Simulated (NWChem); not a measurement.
C$_{2}$H$_{7}$AlO; SMILES [CH3][Al]([CH3])[OH]

```xyz
11

Al     0.0480    -0.0045     0.0005
C     -0.9966    -1.6505    -0.0004
H     -0.3509    -2.5415    -0.0367
H     -1.6840    -1.6945    -0.8622
H     -1.6263    -1.7274     0.9025
C     -0.7557     1.7818     0.0002
H     -1.3599     1.9356    -0.9110
H     -0.0228     2.6025     0.0521
H     -1.4486     1.9002     0.8511
O      1.7484    -0.2125    -0.0005
H      2.3942     0.4954     0.0029
```
Atoms are numbered in this order, from 1.

Computed with NWChem. Pople sets run with spherical d functions. All runs use the structure optimised with PBE0/def2-SVP. Level PBE/6-31G*: energy and gradient; each run changes one setting, and changes count from the defaults (medium grid, exact Coulomb integrals, symmetry on).

```tsv
setting	size of the energy change (μHa)	largest change of a gradient component (μHa/bohr)	time, defaults = 1 (rough)
defaults	< 10	< 30	about 1
symmetry off	< 10	other frame	about 1
extra-fine grid	< 10	40	2
Becke weights	< 10	60	about 1
tight SCF thresholds and tolerances	< 10	< 30	about 1
```
